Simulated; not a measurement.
# Ti2O (P-3m1): a series of runs, part 2 of 2

Earlier steps stand in the parts before.

### 3 Band structure, BLYP+D3(BJ)-ATM

input.yaml

```yaml
crystal:
  lattice:
    - [2.9194, 0.0, 0.0]
    - [-1.4597, 2.5282745638, 0.0]
    - [0.0, 0.0, 4.713]
  atoms:
    - { symbol: Ti, position: [0.3333333333, 0.6666666667, 0.72126] }
    - { symbol: Ti, position: [0.6666666667, 0.3333333333, 0.27874] }
    - { symbol: O, position: [0.0, 0.0, 0.0] }
hamiltonian:
  xc: blyp
  pseudopotentials: { kind: paw, partial_waves: polarizable }
  dispersion: d3bjatm
kpoints:
  mp_grid: { grid: [10, 10, 6] }
  band_path:
    path:
      - [[0.0, 0.0, 0.0], [0.5, 0.0, 0.0], [0.3333333333, 0.3333333333, 0.0], [0.0, 0.0, 0.0], [0.0, 0.0, 0.5], [0.5, 0.0, 0.5], [0.3333333333, 0.3333333333, 0.5], [0.0, 0.0, 0.5]]
      - [[0.5, 0.0, 0.5], [0.5, 0.0, 0.0]]
      - [[0.3333333333, 0.3333333333, 0.0], [0.3333333333, 0.3333333333, 0.5]]
    npoints: 14
scf:
  occupations: { method: cold, width: 0.01 }
  n_extra_bands: 7
output:
  forces: true
  stress: true
  eigenvalues: true
  fatbands: false
```

Potentials or basis: built-in PAW polarizable.

Run with:

```sh
$ dft run input.yaml --threads 2 --pin off --max-ram 5120MiB --backend cpu --events-out ev --progress --plain --runs-dir out
```

Log:

```text
Warning: RAYON_NUM_THREADS=2 ignored (pool sized by the plan → 2); use --threads N
scf.n_extra_bands = 7 over 15 filled bands (N_el = 30.0): the run solves 22 bands
Engine: dft, aarch64-unknown-linux-gnu
Pseudopotentials: kind: paw
Pseudopotential: Ti, paw, valence charge 12, recommended cutoff 420 eV (normal), Ti.paw
Pseudopotential: O, paw, valence charge 6, recommended cutoff 420 eV (normal), O.paw
Functional definition: BLYP
  parameter beta = 0.0042
  parameter a = 0.04918
  parameter b = 0.132
  parameter c = 0.2533
  parameter d = 0.349
  exchange = b88_x(beta = beta)
  correlation = lyp_c(a = a, b = b, c = c, d = d)
Crystal: 3 atoms, lattice volume = 34.787 Å³
Basis set: ecut = 420 eV, 687 PW (Γ), exchange–correlation on 40×40×64 points (8 copies of the dense FFT grid, shifted against one another)
Bands: 22, of which v1, the nominal top of the filled ones, is band 15 counted from 1 (14 counted from 0)
Symmetry: 12 space group operations
Space group: P-3m1 (ITA 164), of the structure as read, at distance tolerance 3.3e-5 Å
k-points: 72 of 600
Non-local potential: Ti, projectors of the file, l = 0: 3, l = 1: 2, l = 2: 3, l = 3: 1
Non-local potential: O, projectors of the file, l = 0: 2, l = 1: 2, l = 2: 1
PAW form: soft (Blöchl's): semilocal exchange-correlation on the pseudo side does not see the compensation charge
PAW frozen core: Ti, regenerated for the run's functional, and the local potential with it (the file was generated under x = pbe(κ = 0.804, μ = 0.2195149727645171), c = pbe(β = 0.06672455060314922))
PAW frozen core: O, regenerated for the run's functional, and the local potential with it (the file was generated under x = pbe(κ = 0.804, μ = 0.2195149727645171), c = pbe(β = 0.06672455060314922))
PAW one-centre angular grid: Ti, 590 points (default); XC on 64 Gauss nodes
PAW one-centre angular grid: O, 110 points (default); XC on 64 Gauss nodes
Initial density: superposition of atomic densities (neutral atoms: chi_scale 0, normalization atom), corrected by the library's trained network
Initial wavefunctions: pseudopotential atomic-orbital guess
Functional: x = b88, c = lyp
Partial waves of O: polarizable
Partial waves of Ti: polarizable
SCF iter   1: F=—  HF=-5587.362439 eV  |F-HF|=—  |Δ(HF+E_count)|=         —  Δρ=2.21e-2  dr2=1.27e-1  ethr=1.77e-3  ⟨swp⟩=4.6  Hψ=5889  notcnv=0
preconditioner: auto → none  [metal: Δε(μ)=0.075 eV  Ē_g=8.702 eV  σ=0.010 eV  W_gap=0.44  n_scr=8 (ndim 8)  ℏωp=23.6 eV  f_vac=0.000  D(μ)=1.23/eV (n_scr^D=8)  sad-step TF]
SCF iter   2: F=—  HF=-5587.332480 eV  |F-HF|=—  |Δ(HF+E_count)|=   3.00e-2  S|Δr|=    0.00e0  Δρ=8.55e-3  dr2=2.34e-2  ethr=4.23e-4  ⟨swp⟩=2.1  Hψ=2844  notcnv=0  defer=98
SCF iter   3: F=—  HF=-5587.329200 eV  |F-HF|=—  |Δ(HF+E_count)|=   3.28e-3  S|Δr|=    0.00e0  Δρ=2.18e-3  dr2=1.67e-3  ethr=7.80e-5  ⟨swp⟩=2.0  Hψ=2396  notcnv=0  defer=98
SCF iter   4: F=—  HF=-5587.329199 eV  |F-HF|=—  |Δ(HF+E_count)|=   4.54e-7  S|Δr|=    0.00e0  Δρ=1.03e-3  dr2=5.90e-4  ethr=5.55e-6  ⟨swp⟩=2.0  Hψ=2658  notcnv=0  defer=98
SCF iter   5: F=—  HF=-5587.329078 eV  |F-HF|=—  |Δ(HF+E_count)|=   1.22e-4  S|Δr|=    0.00e0  Δρ=2.49e-4  dr2=3.13e-5  ethr=1.97e-6  ⟨swp⟩=2.4  Hψ=2355  notcnv=0  defer=98
SCF iter   6: F=—  HF=-5587.329105 eV  |F-HF|=—  |Δ(HF+E_count)|=   2.72e-5  S|Δr|=    0.00e0  Δρ=3.66e-5  dr2=5.43e-7  ethr=1.04e-7  ⟨swp⟩=2.3  Hψ=2046  notcnv=0  defer=98
SCF iter   7: F=-5587.329105 eV  HF=-5587.329105 eV  |F-HF|=6.61e-10  |Δ(HF+E_count)|=   8.91e-8  S|Δr|=    0.00e0  Δρ=3.89e-6  dr2=3.31e-9  ethr=3.33e-10  ⟨swp⟩=7.9  Hψ=6423  notcnv=0
SCF 1 converged in 7 iterations: F = -5587.329105 eV  dr2 = 3.31e-9
NSCF: frozen V_eff on 129 k-points
SCF converged after 7 iterations
Stability not checked: this state was not tested for a lower state beside it, because cold or Methfessel-Paxton smearing, or corrected tetrahedra, fill the levels in a way that the test cannot read (fill_not_monotonic; see scf.lower_state_search)
Free energy (F): -5587.329105 eV
Harris-Foulkes:  -5587.329105 eV  (|F-HF|=6.61e-10)
Internal energy: -5587.329072 eV  (E = F + TS)
E sigma→0 (E₀):  -5587.329094 eV
Entropy (-TS):   -0.000033 eV (-0.011 meV/atom)
Fermi energy:    16.509091 eV
--- Per-component energies (eV) ---
  E_band       = -222.424703
  E_kinetic    = 728.576177
  E_local      = -1674.335140  (includes V_loc(G=0)·N_el)
  E_nonlocal   = 64.710629
  E_hartree    = 686.240603
  E_xc         = -267.300854
  E_vxc        = -336.250009  (∫ρ·V_xc dr)
  E_paw        = -2273.561242  (= ΣΔE_a)
  E_vpaw       = -377.612257  (= ΣTr[D̂ρ^β])
  E_aug_tail   = 0.002695  (compensation charges beyond the density's cutoff)
  E_ewald      = -2848.355238
  E_disp       = -3.343324  (pairwise vdW)
  E_core_change = 0.036623  (= ΣΔE_core)
  E_smearing   = -0.000033  (= −TS)
  E_closure    = 0.000000  (closes the sum)
  Σ components = -5587.329105   (vs F -5587.329105, Δ=0.00e0)
--- Forces (eV/Å), atoms counted from 1 ---
  atom   1  Ti     0.00000000    -0.00000000     0.76465057
  atom   2  Ti    -0.00000000     0.00000000    -0.76465057
  atom   3  O     -0.00000000     0.00000000     0.00000000
  max |Σ_I F_I| component: 2.31e-18 eV/Å
--- Stress (GPa, compression-positive) ---
        0.437892       0.000000      -0.000000
       -0.000000       0.437892       0.000000
       -0.000000       0.000000       6.549358
  P = ⅓ Tr σ = 2.4750 GPa (24.750 kbar)
--- Band table (eV; the first three rows and the last of 72) ---
  k-point 0: bands = ["-40.5266", "-40.3436", "-17.3336", "-16.5683", "-16.5683", "-16.4493", "-16.4432", "-16.4432", "-4.4586", "9.0159", "10.7718", "10.7718", "13.0104", "16.0691", "16.9223", "16.9560", "16.9560", "17.4308", "17.4308", "17.8854", "17.8854", "20.6256"]
  k-point 1: bands = ["-40.5196", "-40.3509", "-17.2832", "-16.5652", "-16.5652", "-16.5066", "-16.4462", "-16.4462", "-4.4399", "8.8896", "10.7481", "10.7481", "13.3162", "15.7964", "16.9113", "16.9113", "17.2364", "17.4541", "17.4541", "18.1512", "18.1512", "20.3692"]
  k-point 2: bands = ["-40.5034", "-40.3676", "-17.1498", "-16.6535", "-16.5586", "-16.5586", "-16.4529", "-16.4529", "-4.4023", "8.6651", "10.7012", "10.7012", "14.0155", "15.3768", "16.7083", "16.7083", "17.6927", "17.9546", "17.9546", "18.4968", "18.4968", "19.7054"]
  k-point 71: bands = ["-40.3503", "-40.3355", "-17.0928", "-17.0917", "-16.9413", "-16.8285", "-16.5557", "-16.5350", "-3.9228", "8.8898", "9.2873", "9.7168", "14.9696", "15.6510", "15.6907", "17.7418", "17.8458", "18.3716", "19.2501", "19.3390", "19.8580", "19.9001"]
```

Run time: 2.9 s. Hardware: 2 threads of Arm Neoverse V1, shared host; peak memory 0.37 GiB.

What came out:

```yaml
Free_energy: -5587.3291 eV
Pressure: 2.5 GPa
Largest_force: 0.765 eV/Å
Band_gap_on_the_k_mesh: none (metal or under the smearing width)
```

Forces in eV/Å, atoms in the order of the input:
```
Ti   0.000  0.000  0.765
Ti   0.000  0.000 -0.765
O    0.000  0.000  0.000
```

Levels at the corners of the path, in eV from the Fermi level:
```tsv
point	band 13	band 14	band 15	band 16	band 17	band 18
Γ	-3.50	-0.44	0.41	0.45	0.45	0.92
M	-2.70	-1.32	-0.43	1.24	1.68	2.99
K	-1.88	-1.21	-1.21	1.56	1.56	2.05
Γ	-3.50	-0.44	0.41	0.45	0.45	0.92
A	-1.96	-1.47	0.11	0.11	1.40	1.94
L	-1.50	-1.32	-0.63	-0.35	0.81	2.90
H	-1.55	-0.81	-0.81	1.45	1.45	1.70
A	-1.96	-1.47	0.11	0.11	1.40	1.94
L	-1.50	-1.32	-0.63	-0.35	0.81	2.90
M	-2.70	-1.32	-0.43	1.24	1.68	2.99
K	-1.88	-1.21	-1.21	1.56	1.56	2.05
H	-1.55	-0.81	-0.81	1.45	1.45	1.70
```

Caveat: the pressure holds a Pulay correction of +0.5 GPa for the finite cutoff; semilocal functionals often make such compounds metallic where correlation or magnetic order opens a gap, which also shifts bond lengths; pairwise dispersion overbinds metals, which lowers pressure and volume; the PAW data sets come from PBE, with cores solved anew for the run's functional, which leaves a small shift of forces and pressure.
